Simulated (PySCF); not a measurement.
# C2H8BN (SMILES BN(C)C): levels of theory compared

Aim: a comparison of 6 runs (BHLYP/cc-pVDZ, CAM-B3LYP/cc-pVDZ, M06-2X/cc-pVDZ, M06-L/cc-pVDZ, PBE0/cc-pVDZ, wB97X/cc-pVDZ) of C2H8BN. The job is set up through a Python script.

Program for the calculation: PySCF 2.14.0.

1 further run of the same task is left out (set aside as unsound or not needed).

## 1. Starting point

C2H8BN: 12 atoms, total charge 0, spin state singlet. SMILES: `BN(C)C`. The C3–H8 distance was set to 1.415 Å, away from the relaxed value.

Bond lengths: B1–N2 1.385 Å, N2–C3 1.445 Å, N2–C4 1.445 Å, B1–H5 1.198 Å, B1–H6 1.198 Å, C3–H7 1.096 Å, C3–H9 1.096 Å, C4–H10 1.096 Å, C4–H11 1.088 Å, C4–H12 1.096 Å. Some angles: B1–N2–C3 123.4°, B1–N2–C4 123.4°, C3–N2–C4 113.1°, N2–B1–H5 118.9°, N2–B1–H6 118.9°, N2–C3–H7 110.9°, N2–C3–H9 110.9°, N2–C4–H10 110.9°, N2–C4–H11 109.9°, N2–C4–H12 110.9°. A long bond or contact: C3–H8 1.415 Å.

## 2. A single-point energy at BHLYP/cc-pVDZ (run 1)

input.xyz reads:

```xyz
12

B      0.037249     1.388891    -0.205268
N      0.143149     0.008291    -0.220068
C     -0.426351    -0.845009     0.797932
C      0.834349    -0.726309    -1.255068
H      0.540649     2.018391    -1.091068
H     -0.554751     1.915291     0.693032
H     -1.149351    -1.544109     0.361832
H     -1.083500    -0.057600     1.772800
H      0.352649    -1.439209     1.289832
H      0.154049    -1.421009    -1.761468
H      1.241249    -0.034709    -1.990468
H      1.655649    -1.316909    -0.832668
```

run.py reads:

```python
from pyscf import gto, dft

mol = gto.Mole()
mol.atom = 'input.xyz'
mol.basis = 'cc-pvdz'
mol.max_memory = 1860
mol.verbose = 4
mol.charge = 0
mol.build()

ks = dft.RKS(mol)
ks.xc = 'bhandhlyp'
ks.conv_tol = 1e-10
ks.grids.level = 5
ks.kernel()
if not ks.converged:
    ks = ks.newton().run(ks.mo_coeff, ks.mo_occ)

energy = ks.e_tot
print('E = %.10f Eh' % energy)
```

Started as:

```
$ OMP_NUM_THREADS=1 python run.py
```

Log:

```text
PySCF version 2.14.0

[... 80 lines left out ...]
converged SCF energy = -160.512941081097
E = -160.5129410811 Eh
```

Wall time 26 s (1 thread of Arm Neoverse V1, shared host); peak memory 0.48 GiB.

## 3. The energy at CAM-B3LYP/cc-pVDZ (run 2)

input.py reads:

```python
from pyscf import gto, dft

mol = gto.M(
    atom='''
B      0.070390     2.624624    -0.387900
N      0.270512     0.015668    -0.415868
C     -0.805687    -1.596836     1.507873
C      1.576691    -1.372525    -2.371735
H      1.021679     3.814206    -2.061820
H     -1.048327     3.619375     1.309641
H     -2.171959    -2.917943     0.683763
H     -2.047518    -0.108848     3.350106
H      0.666410    -2.719711     2.437429
H      0.291110    -2.685318    -3.328692
H      2.345621    -0.065591    -3.761439
H      3.128723    -2.488597    -1.573514
''',
    verbose=3,
    unit='bohr',
    charge=0,
    basis='cc-pvdz',
    max_memory=1860,
)

mf = dft.RKS(mol, xc='cam-b3lyp')
mf.conv_tol = 1e-10
mf.grids.level = 5
mf.kernel()
if not mf.converged:
    mf = mf.newton().run(mf.mo_coeff, mf.mo_occ)

e_final = mf.e_tot
print(f'total energy: {e_final:.8f} hartree')
```

Started as:

```
$ OMP_NUM_THREADS=1 python input.py
```

Log:

```text
converged SCF energy = -160.517326159467
total energy: -160.51732616 hartree
```

Run time: 38 s. Hardware: 1 thread of Arm Neoverse V1, shared host; peak memory 0.48 GiB.

Runs 3 to 4 aren't shown in full; the table further down has their settings and results.

## 4. The energy at PBE0/cc-pVDZ (run 5)

geometry.xyz reads:

```xyz
12

B      0.037249     1.388891    -0.205268
N      0.143149     0.008291    -0.220068
C     -0.426351    -0.845009     0.797932
C      0.834349    -0.726309    -1.255068
H      0.540649     2.018391    -1.091068
H     -0.554751     1.915291     0.693032
H     -1.149351    -1.544109     0.361832
H     -1.083500    -0.057600     1.772800
H      0.352649    -1.439209     1.289832
H      0.154049    -1.421009    -1.761468
H      1.241249    -0.034709    -1.990468
H      1.655649    -1.316909    -0.832668
```

job.py reads:

```python
from pyscf import gto, dft

mol = gto.Mole()
mol.atom = 'geometry.xyz'
mol.verbose = 3
mol.max_memory = 1860
mol.spin = 0
mol.basis = 'cc-pvdz'
mol.build()

mf = dft.RKS(mol)
mf.xc = 'pbe0'
mf.conv_tol = 1e-10
mf.grids.level = 5
mf.kernel()
if not mf.converged:
    mf = mf.newton().run(mf.mo_coeff, mf.mo_occ)

energy = mf.e_tot
print(f'total energy: {energy:.8f} hartree')
```

Started as:

```
$ OMP_NUM_THREADS=1 python job.py
```

Log:

```text
converged SCF energy = -160.412508661057
total energy: -160.41250866 hartree
```

Wall time 24 s (1 thread of Arm Neoverse V1, shared host); peak memory 0.48 GiB.

## 5. The energy at wB97X/cc-pVDZ (run 6)

calc.py reads:

```python
from pyscf import gto, dft

mol = gto.M(
    atom=[
    ('B', (0.037249, 1.388891, -0.205268)),
    ('N', (0.143149, 0.008291, -0.220068)),
    ('C', (-0.426351, -0.845009, 0.797932)),
    ('C', (0.834349, -0.726309, -1.255068)),
    ('H', (0.540649, 2.018391, -1.091068)),
    ('H', (-0.554751, 1.915291, 0.693032)),
    ('H', (-1.149351, -1.544109, 0.361832)),
    ('H', (-1.083500, -0.057600, 1.772800)),
    ('H', (0.352649, -1.439209, 1.289832)),
    ('H', (0.154049, -1.421009, -1.761468)),
    ('H', (1.241249, -0.034709, -1.990468)),
    ('H', (1.655649, -1.316909, -0.832668)),
],
    charge=0,
    verbose=4,
    spin=0,
    basis='cc-pvdz',
    max_memory=1860,
)

myscf = dft.RKS(mol)
myscf.xc = 'wb97x'
myscf.conv_tol = 1e-10
myscf.grids.level = 5
myscf.kernel()
if not myscf.converged:
    myscf = myscf.newton().run(myscf.mo_coeff, myscf.mo_occ)

e_tot = myscf.e_tot
print('E = %.10f Eh' % e_tot)
```

Started as:

```
$ OMP_NUM_THREADS=1 python calc.py
```

Log:

```text
PySCF version 2.14.0

[... 79 lines left out ...]
converged SCF energy = -160.57164836294
E = -160.5716483629 Eh
```

Wall time 49 s (1 thread of Arm Neoverse V1, shared host); peak memory 0.48 GiB.

## 6. Overview of the runs

| run | level | energy (Eh) | dipole moment (D) | HOMO energy (eV) | LUMO energy (eV) | wall time |
| --- | --- | --- | --- | --- | --- | --- |
| 1 | BHLYP/cc-pVDZ | -160.512941 | 2.05 | -8.54 | 1.51 | 26 s |
| 2 | CAM-B3LYP/cc-pVDZ | -160.517326 | 2.13 | -8.73 | 1.61 | 38 s |
| 3 | M06-2X/cc-pVDZ | -160.535665 | 2.11 | -8.62 | 1.44 | 55 s |
| 4 | M06-L/cc-pVDZ | -160.592375 | 2.22 | -6.34 | -0.08 | 57 s |
| 5 | PBE0/cc-pVDZ | -160.412509 | 2.18 | -7.39 | 0.48 | 24 s |
| 6 | wB97X/cc-pVDZ | -160.571648 | 2.10 | -9.75 | 2.72 | 49 s |

## 7. What came out

| quantity | value |
| --- | --- |
| run 6: total energy | -160.57165 Eh |
| run 6: dipole moment | 2.10 D |
| run 6: HOMO energy | -9.75 eV |
| run 6: LUMO energy | 2.72 eV |
| run 6: HOMO–LUMO gap | 12.46 eV |

In words: The dipole moment (its size) runs from 2.05 D (BHLYP/cc-pVDZ) to 2.22 D (M06-L/cc-pVDZ). The HOMO–LUMO gap runs from 6.27 eV (M06-L/cc-pVDZ) to 12.46 eV (wB97X/cc-pVDZ). Totals of different functionals can't be ranked against each other. All runs together took 4.1 min, the longest 57 s.
